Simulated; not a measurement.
# Zn3Ge: one candidate of a structure search, part 2 of 3

Aim: relax a trial structure of Zn3Ge and see where it ends.

DFT PBE, scalar-relativistic, plane waves, PAW. The steps go on from the part before.

## (4) Coarse relaxation, continued

The end of the coarse run is made exact in the group found at a tolerance of 0.06 Å and reduced to its primitive cell.

Contents of input.yaml:

```yaml
crystal:
  lattice:
    - [4.8356314459, 0.0, 0.0]
    - [0.0, 4.8356314459, 0.0]
    - [0.0, 0.0, 3.243704344]
  atoms:
    - { symbol: Zn, position: [0.5, 0.0, 0.0] }
    - { symbol: Zn, position: [0.0, 0.5, 0.0] }
    - { symbol: Zn, position: [0.0, 0.0, 0.0] }
    - { symbol: Ge, position: [0.5, 0.5, 0.5] }
basis:
  ecutwfc: 420
kpoints:
  mp_grid: { grid: [4, 4, 6] }
hamiltonian:
  xc: pbe
scf:
  occupations: { method: gaussian, width: 0.1 }
  lower_state_search: "off"
output:
  forces: true
  stress: true
  eigenvalues: true
relax:
  adjacent_minimum: "off"
  f_tol: 0.04
  max_steps: 70
  cell: { stress_tol: 0.4 }
```

Run with:

```console
> dft run input.yaml --threads 1 --pin off --max-ram 2560MiB --backend cpu --events-out ev --progress --plain --runs-dir out
```

Output:

```text
Warning: RAYON_NUM_THREADS=1 ignored (pool sized by the plan → 1); use --threads N
Engine: dft, aarch64-unknown-linux-gnu
Pseudopotentials: kind: paw
Pseudopotential: Zn, paw, valence charge 12, recommended cutoff 420 eV (normal), Zn.paw
Pseudopotential: Ge, paw, valence charge 14, recommended cutoff 420 eV (normal), Ge.paw
Functional definition: PBE
  parameter kappa = 0.804
  parameter beta = 0.06672455060314922
  exchange = pbe_x(kappa = kappa, mu = beta*pi^2/3)
  correlation = pbe_c(beta = beta)
Crystal: 4 atoms, lattice volume = 75.849 Å³
Basis set: ecut = 420 eV, 1495 PW (Γ), exchange–correlation on 72×72×48 points (8 copies of the dense FFT grid, shifted against one another)
Bands: 30, of which v1, the nominal top of the filled ones, is band 25 counted from 1 (24 counted from 0)
Symmetry: 16 space group operations
Space group: P4/mmm (ITA 123), of the structure as read, at distance tolerance 4.2e-5 Å
k-points: 24 of 96
Non-local potential: Zn, projectors of the file, l = 0: 2, l = 1: 2, l = 2: 3, l = 3: 1
Non-local potential: Ge, projectors of the file, l = 0: 2, l = 1: 2, l = 2: 3, l = 3: 1
PAW form: soft (Blöchl's): semilocal exchange-correlation on the pseudo side does not see the compensation charge
PAW one-centre angular grid: Zn, 590 points (default); XC on 64 Gauss nodes
PAW one-centre angular grid: Ge, 590 points (default); XC on 64 Gauss nodes
Initial density: superposition of atomic densities (neutral atoms: chi_scale 0, normalization atom), corrected by the library's trained network
Initial wavefunctions: pseudopotential atomic-orbital guess
Functional: x = pbe(κ = 0.804, μ = 0.2195149727645171), c = pbe(β = 0.06672455060314922)
SCF iter   1: F=—  HF=-14250.812293 eV  |F-HF|=—  |Δ(HF+E_count)|=         —  Δρ=2.31e-3  dr2=6.39e-3  ethr=1.77e-3  ⟨swp⟩=5.9  Hψ=3209  notcnv=0
preconditioner: auto → Resta (q_TF=auto, 2.545 Å⁻¹)  ε∞=6.2  [insulator: Δε(μ)=0.259 eV  Ē_g=13.249 eV  σ=0.100 eV  W_gap=0.72  n_scr=18 (ndim 8)  ℏωp=30.1 eV  f_vac=0.000  D(μ)=1.59/eV (n_scr^D=10)  ε∞_Penn≈6.2]
SCF iter   2: F=—  HF=-14250.810843 eV  |F-HF|=—  |Δ(HF+E_count)|=   1.45e-3  Δρ=1.26e-3  dr2=2.40e-3  ethr=1.28e-5  ⟨swp⟩=1.1  Hψ=936  notcnv=0
SCF iter   3: F=—  HF=-14250.810665 eV  |F-HF|=—  |Δ(HF+E_count)|=   1.78e-4  Δρ=1.34e-3  dr2=8.59e-4  ethr=4.80e-6  ⟨swp⟩=2.0  Hψ=1309  notcnv=0
SCF iter   4: F=—  HF=-14250.810112 eV  |F-HF|=—  |Δ(HF+E_count)|=   5.53e-4  Δρ=1.96e-4  dr2=5.03e-5  ethr=1.72e-6  ⟨swp⟩=2.1  Hψ=1193  notcnv=0
SCF iter   5: F=—  HF=-14250.810115 eV  |F-HF|=—  |Δ(HF+E_count)|=   3.53e-6  Δρ=1.32e-4  dr2=1.24e-5  ethr=1.01e-7  ⟨swp⟩=2.0  Hψ=1313  notcnv=0
SCF iter   6: F=—  HF=-14250.810104 eV  |F-HF|=—  |Δ(HF+E_count)|=   1.17e-5  Δρ=4.91e-5  dr2=1.91e-6  ethr=2.47e-8  ⟨swp⟩=2.0  Hψ=1304  notcnv=0
SCF iter   7: F=—  HF=-14250.810103 eV  |F-HF|=—  |Δ(HF+E_count)|=   9.10e-7  Δρ=3.15e-5  dr2=3.99e-7  ethr=3.83e-9  ⟨swp⟩=2.0  Hψ=1313  notcnv=0
SCF iter   8: F=—  HF=-14250.810103 eV  |F-HF|=—  |Δ(HF+E_count)|=   1.38e-7  Δρ=1.73e-5  dr2=1.30e-7  ethr=2.00e-10  ⟨swp⟩=7.2  Hψ=3485  notcnv=0
SCF iter   9: F=-14250.810103 eV  HF=-14250.810103 eV  |F-HF|=6.55e-9  |Δ(HF+E_count)|=   8.72e-9  Δρ=4.27e-6  dr2=8.85e-9  ethr=2.00e-10  ⟨swp⟩=4.3  Hψ=2477  notcnv=0
SCF 1 converged in 9 iterations: F = -14250.810103 eV  dr2 = 8.85e-9
relax step   1: F+E_penalty+E_count = -14250.81010262 eV  Δ(F+E_penalty+E_count) = +0.000e0 eV  max|allowed force component| = 1.388e-28 eV/Å  Δτ_max = 0.0000 Å  P = -0.026 GPa  Ω = 75.849 Å³  (9 SCF iters, dr2 threshold 1.00e-7 eV, accepted)
Crystal: 4 atoms, lattice volume = 73.500 Å³
Basis set: ecut = 420 eV, 1431 PW (Γ), exchange–correlation on 72×72×48 points (8 copies of the dense FFT grid, shifted against one another)
Initial density: handed on by an earlier stage of this run
Initial wavefunctions: those handed on with the density
iter 1 solved again at ethr=1.83e-5 eV; its pass at ethr=3.10e-3 eV (dr2=9.14e-3 eV) is discarded
SCF iter   1: F=—  HF=-14250.971726 eV  |F-HF|=—  |Δ(HF+E_count)|=         —  Δρ=2.31e-3  dr2=9.17e-3  ethr=1.83e-5  ⟨swp⟩=1.6  Hψ=4480  notcnv=0
preconditioner: auto → Resta (q_TF=auto, 2.559 Å⁻¹)  ε∞=6.3  [insulator: Δε(μ)=0.266 eV  Ē_g=13.345 eV  σ=0.100 eV  W_gap=0.59  n_scr=18 (ndim 8)  ℏωp=30.6 eV  f_vac=0.000  D(μ)=1.32/eV (n_scr^D=4)  ε∞_Penn≈6.3]
SCF iter   2: F=—  HF=-14250.969990 eV  |F-HF|=—  |Δ(HF+E_count)|=   1.74e-3  Δρ=1.46e-3  dr2=2.75e-3  ethr=1.83e-5  ⟨swp⟩=1.6  Hψ=754  notcnv=0
SCF iter   3: F=—  HF=-14250.969748 eV  |F-HF|=—  |Δ(HF+E_count)|=   2.42e-4  Δρ=1.11e-3  dr2=6.33e-4  ethr=5.50e-6  ⟨swp⟩=2.0  Hψ=1194  notcnv=0
SCF iter   4: F=—  HF=-14250.969305 eV  |F-HF|=—  |Δ(HF+E_count)|=   4.43e-4  Δρ=2.54e-4  dr2=4.62e-5  ethr=1.27e-6  ⟨swp⟩=2.3  Hψ=1321  notcnv=0
SCF iter   5: F=—  HF=-14250.969316 eV  |F-HF|=—  |Δ(HF+E_count)|=   1.07e-5  Δρ=1.06e-4  dr2=7.42e-6  ethr=9.23e-8  ⟨swp⟩=2.0  Hψ=1265  notcnv=0
SCF iter   6: F=—  HF=-14250.969310 eV  |F-HF|=—  |Δ(HF+E_count)|=   5.54e-6  Δρ=3.55e-5  dr2=9.53e-7  ethr=1.48e-8  ⟨swp⟩=2.0  Hψ=1324  notcnv=0
SCF iter   7: F=-14250.969310 eV  HF=-14250.969310 eV  |F-HF|=6.73e-8  |Δ(HF+E_count)|=   9.39e-8  Δρ=2.07e-5  dr2=1.49e-7  ethr=8.00e-10  ⟨swp⟩=7.8  Hψ=3971  notcnv=0
SCF 2 converged in 7 iterations: F = -14250.969310 eV  dr2 = 1.49e-7
relax step   2: F+E_penalty+E_count = -14250.96930982 eV  Δ(F+E_penalty+E_count) = -1.592e-1 eV  max|allowed force component| = 5.128e-29 eV/Å  Δτ_max = 0.0000 Å  P = +0.910 GPa  Ω = 73.500 Å³  energy of the carried Pulay correction = +9.139e-4 eV  (7 SCF iters, dr2 threshold 4.00e-7 eV, accepted)
Crystal: 4 atoms, lattice volume = 72.318 Å³
Basis set: ecut = 420 eV, 1413 PW (Γ), exchange–correlation on 72×72×48 points (8 copies of the dense FFT grid, shifted against one another)
iter 1 solved again at ethr=1.26e-5 eV; its pass at ethr=3.10e-3 eV (dr2=6.28e-3 eV) is discarded
SCF iter   1: F=—  HF=-14251.147678 eV  |F-HF|=—  |Δ(HF+E_count)|=         —  Δρ=2.52e-3  dr2=6.38e-3  ethr=1.26e-5  ⟨swp⟩=2.0  Hψ=5092  notcnv=0
preconditioner: auto → Kerker (q_TF=auto, 2.566 Å⁻¹)  [metal: Δε(μ)=0.109 eV  Ē_g=13.407 eV  σ=0.100 eV  W_gap=0.48  n_scr=22 (ndim 8)  ℏωp=30.9 eV  f_vac=0.000  D(μ)=1.58/eV (n_scr^D=8)]
SCF iter   2: F=—  HF=-14251.146876 eV  |F-HF|=—  |Δ(HF+E_count)|=   8.02e-4  Δρ=1.75e-3  dr2=3.30e-3  ethr=1.26e-5  ⟨swp⟩=1.0  Hψ=720  notcnv=0
SCF iter   3: F=—  HF=-14251.146252 eV  |F-HF|=—  |Δ(HF+E_count)|=   6.24e-4  Δρ=5.86e-4  dr2=1.87e-4  ethr=6.59e-6  ⟨swp⟩=2.0  Hψ=1193  notcnv=0
SCF iter   4: F=—  HF=-14251.146149 eV  |F-HF|=—  |Δ(HF+E_count)|=   1.02e-4  Δρ=3.31e-4  dr2=4.99e-5  ethr=3.75e-7  ⟨swp⟩=3.0  Hψ=1581  notcnv=0
SCF iter   5: F=—  HF=-14251.146146 eV  |F-HF|=—  |Δ(HF+E_count)|=   2.97e-6  Δρ=1.02e-4  dr2=6.76e-6  ethr=9.98e-8  ⟨swp⟩=3.1  Hψ=1665  notcnv=0
SCF iter   6: F=—  HF=-14251.146146 eV  |F-HF|=—  |Δ(HF+E_count)|=   4.22e-7  Δρ=5.43e-5  dr2=1.77e-6  ethr=1.35e-8  ⟨swp⟩=2.0  Hψ=1293  notcnv=0
SCF iter   7: F=—  HF=-14251.146146 eV  |F-HF|=—  |Δ(HF+E_count)|=   7.17e-8  Δρ=2.55e-5  dr2=4.29e-7  ethr=3.54e-9  ⟨swp⟩=2.0  Hψ=1317  notcnv=0
SCF iter   8: F=-14251.146146 eV  HF=-14251.146146 eV  |F-HF|=2.80e-8  |Δ(HF+E_count)|=   2.43e-7  Δρ=4.82e-6  dr2=3.97e-8  ethr=8.00e-10  ⟨swp⟩=7.2  Hψ=3822  notcnv=0
SCF 3 converged in 8 iterations: F = -14251.146146 eV  dr2 = 3.97e-8
relax step   3: F+E_penalty+E_count = -14251.14614577 eV  Δ(F+E_penalty+E_count) = -1.768e-1 eV  max|allowed force component| = 1.262e-29 eV/Å  Δτ_max = 0.0000 Å  P = +0.650 GPa  Ω = 72.318 Å³  energy of the carried Pulay correction = +1.263e-3 eV  (8 SCF iters, dr2 threshold 4.00e-7 eV, accepted)
Crystal: 4 atoms, lattice volume = 71.528 Å³
Basis set: ecut = 420 eV, 1429 PW (Γ), exchange–correlation on 72×72×48 points (8 copies of the dense FFT grid, shifted against one another)
iter 1 solved again at ethr=2.85e-5 eV; its pass at ethr=3.10e-3 eV (dr2=1.43e-2 eV) is discarded
SCF iter   1: F=—  HF=-14251.184219 eV  |F-HF|=—  |Δ(HF+E_count)|=         —  Δρ=3.13e-3  dr2=1.43e-2  ethr=2.85e-5  ⟨swp⟩=2.0  Hψ=5163  notcnv=0
preconditioner: auto → Resta (q_TF=auto, 2.570 Å⁻¹)  ε∞=6.3  [insulator: Δε(μ)=0.123 eV  Ē_g=13.454 eV  σ=0.100 eV  W_gap=0.51  n_scr=22 (ndim 8)  ℏωp=31.0 eV  f_vac=0.000  D(μ)=1.46/eV (n_scr^D=8)  ε∞_Penn≈6.3]
SCF iter   2: F=—  HF=-14251.181552 eV  |F-HF|=—  |Δ(HF+E_count)|=   2.67e-3  Δρ=1.97e-3  dr2=4.90e-3  ethr=2.85e-5  ⟨swp⟩=1.5  Hψ=732  notcnv=0
preconditioner: auto → Kerker (q_TF=auto, 2.570 Å⁻¹)  [metal: Δε(μ)=0.108 eV  Ē_g=13.455 eV  σ=0.100 eV  W_gap=0.46  n_scr=22 (ndim 8)  ℏωp=31.0 eV  f_vac=0.000  D(μ)=1.47/eV (n_scr^D=8)]
SCF iter   3: F=—  HF=-14251.180631 eV  |F-HF|=—  |Δ(HF+E_count)|=   9.22e-4  Δρ=5.25e-4  dr2=3.28e-4  ethr=9.79e-6  ⟨swp⟩=2.1  Hψ=1198  notcnv=0
SCF iter   4: F=—  HF=-14251.180600 eV  |F-HF|=—  |Δ(HF+E_count)|=   3.05e-5  Δρ=4.11e-4  dr2=1.78e-4  ethr=6.56e-7  ⟨swp⟩=3.5  Hψ=1605  notcnv=0
SCF iter   5: F=—  HF=-14251.180561 eV  |F-HF|=—  |Δ(HF+E_count)|=   3.88e-5  Δρ=1.62e-4  dr2=3.26e-5  ethr=3.56e-7  ⟨swp⟩=2.0  Hψ=1300  notcnv=0
SCF iter   6: F=—  HF=-14251.180553 eV  |F-HF|=—  |Δ(HF+E_count)|=   7.93e-6  Δρ=1.04e-4  dr2=1.07e-5  ethr=6.51e-8  ⟨swp⟩=2.0  Hψ=1316  notcnv=0
SCF iter   7: F=—  HF=-14251.180551 eV  |F-HF|=—  |Δ(HF+E_count)|=   1.89e-6  Δρ=5.93e-5  dr2=2.68e-6  ethr=2.13e-8  ⟨swp⟩=2.3  Hψ=993  notcnv=0
SCF iter   8: F=—  HF=-14251.180551 eV  |F-HF|=—  |Δ(HF+E_count)|=   5.41e-7  Δρ=2.42e-5  dr2=2.34e-7  ethr=8.00e-10  ⟨swp⟩=5.5  Hψ=4636  notcnv=0
SCF iter   9: F=-14251.180551 eV  HF=-14251.180551 eV  |F-HF|=2.16e-8  |Δ(HF+E_count)|=   1.87e-7  Δρ=8.48e-6  dr2=3.91e-8  ethr=4.67e-10  ⟨swp⟩=6.2  Hψ=3281  notcnv=0
SCF 4 converged in 9 iterations: F = -14251.180551 eV  dr2 = 3.91e-8
relax step   4: F+E_penalty+E_count = -14251.18055062 eV  Δ(F+E_penalty+E_count) = -3.440e-2 eV  max|allowed force component| = 2.603e-29 eV/Å  Δτ_max = 0.0000 Å  P = +0.899 GPa  Ω = 71.528 Å³  energy of the carried Pulay correction = +1.463e-3 eV  (9 SCF iters, dr2 threshold 4.00e-7 eV, accepted)
Crystal: 4 atoms, lattice volume = 73.095 Å³
Basis set: ecut = 420 eV, 1445 PW (Γ), exchange–correlation on 72×72×48 points (8 copies of the dense FFT grid, shifted against one another)
iter 1 solved again at ethr=1.72e-6 eV; its pass at ethr=3.10e-3 eV (dr2=8.58e-4 eV) is discarded
SCF iter   1: F=—  HF=-14251.183859 eV  |F-HF|=—  |Δ(HF+E_count)|=         —  Δρ=1.41e-3  dr2=1.58e-3  ethr=1.72e-6  ⟨swp⟩=3.4  Hψ=5227  notcnv=0
eigensolver tolerance schedule calibrated: the retry pair's looser diagonalisation under-reported the residual by θ = 0.46 (0.14/decade); ethr = c·dr2/N_el runs at the constant in force after the calibration composes with the one it found (an armed cap, an earlier calibration), c = 5.1e-2
preconditioner: auto → Kerker (q_TF=auto, 2.561 Å⁻¹)  [metal: Δε(μ)=0.110 eV  Ē_g=13.382 eV  σ=0.100 eV  W_gap=0.47  n_scr=22 (ndim 8)  ℏωp=30.7 eV  f_vac=0.000  D(μ)=1.53/eV (n_scr^D=8)]
SCF iter   2: F=—  HF=-14251.183572 eV  |F-HF|=—  |Δ(HF+E_count)|=   2.87e-4  Δρ=5.25e-4  dr2=3.65e-4  ethr=1.60e-6  ⟨swp⟩=3.2  Hψ=1594  notcnv=0
SCF iter   3: F=—  HF=-14251.183495 eV  |F-HF|=—  |Δ(HF+E_count)|=   7.65e-5  Δρ=4.53e-4  dr2=2.18e-4  ethr=3.70e-7  ⟨swp⟩=2.6  Hψ=1500  notcnv=0
SCF iter   4: F=—  HF=-14251.183431 eV  |F-HF|=—  |Δ(HF+E_count)|=   6.41e-5  Δρ=1.35e-4  dr2=8.00e-6  ethr=2.21e-7  ⟨swp⟩=2.2  Hψ=1320  notcnv=0
SCF iter   5: F=—  HF=-14251.183433 eV  |F-HF|=—  |Δ(HF+E_count)|=   1.73e-6  Δρ=2.77e-5  dr2=5.36e-7  ethr=8.11e-9  ⟨swp⟩=2.2  Hψ=1395  notcnv=0
SCF iter   6: F=-14251.183433 eV  HF=-14251.183433 eV  |F-HF|=2.97e-7  |Δ(HF+E_count)|=   2.69e-7  Δρ=2.14e-5  dr2=2.03e-7  ethr=4.06e-10  ⟨swp⟩=8.0  Hψ=4053  notcnv=0
SCF 5 converged in 6 iterations: F = -14251.183433 eV  dr2 = 2.03e-7
relax step   5: F+E_penalty+E_count = -14251.18343287 eV  Δ(F+E_penalty+E_count) = -2.882e-3 eV  max|allowed force component| = 5.956e-29 eV/Å  Δτ_max = 0.0000 Å  P = -0.351 GPa  Ω = 73.095 Å³  energy of the carried Pulay correction = +7.354e-4 eV  (6 SCF iters, dr2 threshold 4.00e-7 eV, accepted)
Crystal: 4 atoms, lattice volume = 72.656 Å³
iter 1 solved again at ethr=6.48e-7 eV; its pass at ethr=3.10e-3 eV (dr2=3.24e-4 eV) is discarded
SCF iter   1: F=—  HF=-14251.185217 eV  |F-HF|=—  |Δ(HF+E_count)|=         —  Δρ=4.02e-4  dr2=1.76e-4  ethr=6.48e-7  ⟨swp⟩=3.3  Hψ=4259  notcnv=0
preconditioner: auto → Resta (q_TF=auto, 2.564 Å⁻¹)  ε∞=6.3  [insulator: Δε(μ)=0.135 eV  Ē_g=13.385 eV  σ=0.100 eV  W_gap=0.52  n_scr=22 (ndim 8)  ℏωp=30.8 eV  f_vac=0.000  D(μ)=1.38/eV (n_scr^D=8)  ε∞_Penn≈6.3]
SCF iter   2: F=—  HF=-14251.185207 eV  |F-HF|=—  |Δ(HF+E_count)|=   1.07e-5  Δρ=1.77e-4  dr2=3.72e-5  ethr=3.51e-7  ⟨swp⟩=2.0  Hψ=1240  notcnv=0
SCF iter   3: F=—  HF=-14251.185197 eV  |F-HF|=—  |Δ(HF+E_count)|=   9.39e-6  Δρ=1.11e-4  dr2=1.14e-5  ethr=7.43e-8  ⟨swp⟩=2.0  Hψ=1178  notcnv=0
SCF iter   4: F=—  HF=-14251.185194 eV  |F-HF|=—  |Δ(HF+E_count)|=   3.55e-6  Δρ=3.42e-5  dr2=8.95e-7  ethr=2.29e-8  ⟨swp⟩=3.0  Hψ=1715  notcnv=0
SCF iter   5: F=-14251.185194 eV  HF=-14251.185194 eV  |F-HF|=1.53e-7  |Δ(HF+E_count)|=   5.57e-8  Δρ=1.25e-5  dr2=7.51e-8  ethr=8.00e-10  ⟨swp⟩=7.3  Hψ=3888  notcnv=0
SCF 6 converged in 5 iterations: F = -14251.185194 eV  dr2 = 7.51e-8
relax step   6: F+E_penalty+E_count = -14251.18519353 eV  Δ(F+E_penalty+E_count) = -1.761e-3 eV  max|allowed force component| = 1.509e-29 eV/Å  Δτ_max = 0.0000 Å  P = -0.026 GPa  Ω = 72.656 Å³  energy of the carried Pulay correction = +9.327e-4 eV  (5 SCF iters, dr2 threshold 4.00e-7 eV, accepted)
Basis set: ecut = 420 eV, 1445 PW (Γ), exchange–correlation on 72×72×40 points (8 copies of the dense FFT grid, shifted against one another)
Initial wavefunctions: pseudopotential atomic-orbital guess (no wavefunctions were taken with the density)
iter 1 solved again at ethr=8.77e-8 eV; its pass at ethr=3.10e-3 eV (dr2=4.38e-5 eV) is discarded
SCF iter   1: F=—  HF=-14251.179466 eV  |F-HF|=—  |Δ(HF+E_count)|=         —  Δρ=1.20e-3  dr2=2.58e-5  ethr=8.77e-8  ⟨swp⟩=2.4  Hψ=4778  notcnv=0
preconditioner: auto → Resta (q_TF=auto, 2.564 Å⁻¹)  ε∞=6.3  [insulator: Δε(μ)=0.133 eV  Ē_g=13.390 eV  σ=0.100 eV  W_gap=0.52  n_scr=22 (ndim 8)  ℏωp=30.8 eV  f_vac=0.000  D(μ)=1.38/eV (n_scr^D=8)  ε∞_Penn≈6.3]
SCF iter   2: F=—  HF=-14251.183637 eV  |F-HF|=—  |Δ(HF+E_count)|=   4.17e-3  Δρ=6.17e-4  dr2=1.07e-5  ethr=5.15e-8  ⟨swp⟩=2.0  Hψ=1191  notcnv=0
SCF iter   3: F=—  HF=-14251.184972 eV  |F-HF|=—  |Δ(HF+E_count)|=   1.33e-3  Δρ=1.44e-4  dr2=1.44e-6  ethr=2.14e-8  ⟨swp⟩=2.0  Hψ=1184  notcnv=0
SCF iter   4: F=—  HF=-14251.185036 eV  |F-HF|=—  |Δ(HF+E_count)|=   6.43e-5  Δρ=6.17e-6  dr2=2.33e-8  ethr=2.88e-9  ⟨swp⟩=2.0  Hψ=1189  notcnv=0
SCF iter   5: F=—  HF=-14251.185036 eV  |F-HF|=—  |Δ(HF+E_count)|=   1.75e-8  Δρ=4.15e-6  dr2=6.42e-9  ethr=5.12e-12  ⟨swp⟩=4.8  Hψ=2840  notcnv=0
SCF iter   6: F=-14251.185036 eV  HF=-14251.185036 eV  |F-HF|=3.43e-8  |Δ(HF+E_count)|=   1.67e-8  Δρ=3.50e-6  dr2=1.52e-9  ethr=5.12e-12  ⟨swp⟩=4.2  Hψ=2657  notcnv=0
SCF 7 converged in 6 iterations: F = -14251.185036 eV  dr2 = 1.52e-9
relax step   7: F+E_penalty+E_count = -14251.18503604 eV  Δ(F+E_penalty+E_count) = +1.575e-4 eV  max|allowed force component| = 1.265e-29 eV/Å  Δτ_max = 0.0000 Å  P = -0.039 GPa  Ω = 72.656 Å³  stress off target by 1.50e-1 GPa  SCF on the basis re-selected at this cell (its energy is not comparable with the rows above)  (6 SCF iters)
basis re-selected at this cell: Δ(F+E_penalty+E_count) = +1.575e-4 eV, ΔP = -0.013 GPa vs the last step (what re-selecting the basis moved, of the pressure what is left beyond the Pulay correction that the steps carried, after the strain that the cell walked since its last selection, with what the two solves' SCF thresholds leave and, on support functions, any second-order correction that the steps lacked; it is no measure of the basis error at this ecutwfc). The dense FFT grid was sized anew with the basis: this SCF ran on 36×36×20 points, the steps before it on 36×36×24, so part of this shift can come from that change (see relax.cell in the input reference). This SCF's stress stands 1.50e-1 GPa from its target on what of the cell is left free (relax.cell.stress_tol is 4.00e-1 GPa) and its largest allowed force component is 1.26e-29 eV/Å (relax.f_tol is 4.00e-2 eV/Å): within both
SCF converged after 6 iterations
Free energy (F): -14251.185036 eV
Harris-Foulkes:  -14251.185036 eV  (|F-HF|=3.43e-8)
Internal energy: -14251.178107 eV  (E = F + TS)
E sigma→0 (E₀):  -14251.181571 eV
Entropy (-TS):   -0.006929 eV (-1.732 meV/atom)
Fermi energy:    9.104537 eV
--- Per-component energies (eV) ---
  E_band       = -42.069384
  E_kinetic    = 501.053503
  E_local      = -7152.712898  (includes V_loc(G=0)·N_el)
  E_nonlocal   = 2247.901210
  E_hartree    = 3031.922560
  E_xc         = -486.926428
  E_vxc        = -219.695557  (∫ρ·V_xc dr)
  E_paw        = -7491.150502  (= ΣΔE_a)
  E_vpaw       = -1482.458569  (= ΣTr[D̂ρ^β])
  E_aug_tail   = -0.000934  (compensation charges beyond the density's cutoff)
  E_ewald      = -4901.264619
  E_smearing   = -0.006929  (= −TS)
  E_closure    = -0.000000  (closes the sum)
  Σ components = -14251.185036   (vs F -14251.185036, Δ=0.00e0)
--- Forces (eV/Å), atoms counted from 1 ---
  atom   1  Zn     0.00000000     0.00000000     0.00000000
  atom   2  Zn     0.00000000    -0.00000000     0.00000000
  atom   3  Zn    -0.00000000     0.00000000     0.00000000
  atom   4  Ge     0.00000000     0.00000000     0.00000000
  max |Σ_I F_I| component: 1.27e-29 eV/Å
--- Stress (GPa, compression-positive) ---
        0.017298      -0.000000       0.000000
       -0.000000       0.017298       0.000000
        0.000000       0.000000      -0.150472
  P = ⅓ Tr σ = -0.0386 GPa (-0.386 kbar)
--- Band table (eV; the first three rows and the last of 24) ---
  k-point 0: bands = ["-15.3571", "-15.3108", "-15.3011", "-15.2619", "-15.2619", "-1.6834", "1.2437", "1.2605", "1.4948", "1.6043", "1.7642", "1.9018", "2.0181", "2.0181", "2.2016", "2.2788", "2.2788", "2.4607", "2.4999", "2.4999", "2.5069", "4.5408", "5.5700", "5.5700", "6.4003", "10.2700", "10.2700", "11.6971", "15.0422", "15.8028"]
  k-point 1: bands = ["-15.3215", "-15.3090", "-15.2995", "-15.2751", "-15.2751", "-1.1790", "1.2801", "1.2980", "1.5261", "1.8181", "1.8651", "1.8651", "1.9549", "2.0909", "2.1617", "2.1617", "2.2092", "2.4579", "2.4579", "2.4655", "2.5413", "4.8258", "6.2289", "6.2289", "6.7820", "10.8140", "10.8140", "11.8184", "12.1981", "15.4638"]
  k-point 2: bands = ["-15.3054", "-15.3013", "-15.3013", "-15.2965", "-15.2501", "0.2660", "1.3181", "1.3915", "1.5888", "1.6072", "1.6072", "1.9683", "1.9683", "2.2000", "2.2243", "2.2555", "2.3756", "2.3756", "2.4751", "2.5096", "2.6730", "5.6900", "7.8044", "7.9717", "7.9717", "8.1057", "11.9380", "11.9380", "12.3760", "13.2812"]
  k-point 23: bands = ["-15.3151", "-15.3151", "-15.3035", "-15.2952", "-15.2143", "1.2181", "1.7902", "1.8830", "1.8830", "1.9418", "1.9776", "1.9776", "1.9856", "1.9920", "2.0321", "2.0629", "2.0629", "2.2129", "2.3574", "2.3574", "4.1387", "5.3416", "7.3496", "7.5628", "7.5628", "7.7444", "7.7444", "9.4622", "15.9228", "15.9228"]
--- Relaxed structure (6 steps of the walk, 6 accepted, 1 SCFs on fresh bases) ---
  F+E_penalty+E_count = -14251.18503604 eV   max|allowed force component| = 1.265e-29 eV/Å   (the final SCF, on the basis selected at the relaxed cell)
  cell:  # Å, volume = 72.6557 Å³
    - [5.06135271423189, 7.205361370351176e-33, -1.5620783428852935e-32]
    - [6.325317233514391e-33, 5.06135271423189, -4.5102262012885224e-33]
    - [-9.887974426964438e-33, -3.0254250112353874e-33, 2.8361977511394736]
  atoms:
    - { symbol: Zn, position: [0.5, 7.981184268662651e-34, 2.4315816605594452e-34] }
    - { symbol: Zn, position: [1.571462321573833e-34, 0.5, 1.3132381921272315e-34] }
    - { symbol: Zn, position: [9.361948448498826e-35, -3.040133975205708e-34, -8.037867184000766e-35] }
    - { symbol: Ge, position: [0.5, 0.5, 0.49999999999999994] }
```

Run time: 36 s. Hardware: 1 thread of Arm Neoverse V1, shared host; peak memory 0.36 GiB.

The steps of the relaxation:

| step | energy from step 1 (eV/cell) | largest force component (eV/Å) | pressure (GPa) | volume (Å³) |
| --- | --- | --- | --- | --- |
| 1 | 0.0000 | 0.0000 | -0.03 | 75.85 |
| 2 | -0.1592 | 0.0000 | 0.91 | 73.50 |
| 3 | -0.3360 | 0.0000 | 0.65 | 72.32 |
| 4 | -0.3704 | 0.0000 | 0.90 | 71.53 |
| 5 | -0.3733 | 0.0000 | -0.35 | 73.09 |
| 6 | -0.3751 | 0.0000 | -0.03 | 72.66 |
| 7 | -0.3749 | 0.0000 | -0.04 | 72.66 |

Step 1 is the start. Step 7 repeats the geometry before it on a plane-wave basis chosen anew for that cell, so its energy need not be comparable with the rows above.

|  | before | after | change |
| --- | --- | --- | --- |
| a (Å) | 4.836 | 5.061 | +4.7 % |
| b (Å) | 4.836 | 5.061 | +4.7 % |
| c (Å) | 3.244 | 2.836 | -12.6 % |
| volume (Å³/atom) | 18.96 | 18.16 | -4.2 % |
| shortest distance (Å) | 2.418 | 2.531 | +4.7 % |
| space group (0.01 Å) | P4/mmm | P4/mmm | same |

Forces and stress were held to the start's 16 operations: a distortion of lower symmetry was not tested.

[end of part 2 of 3]
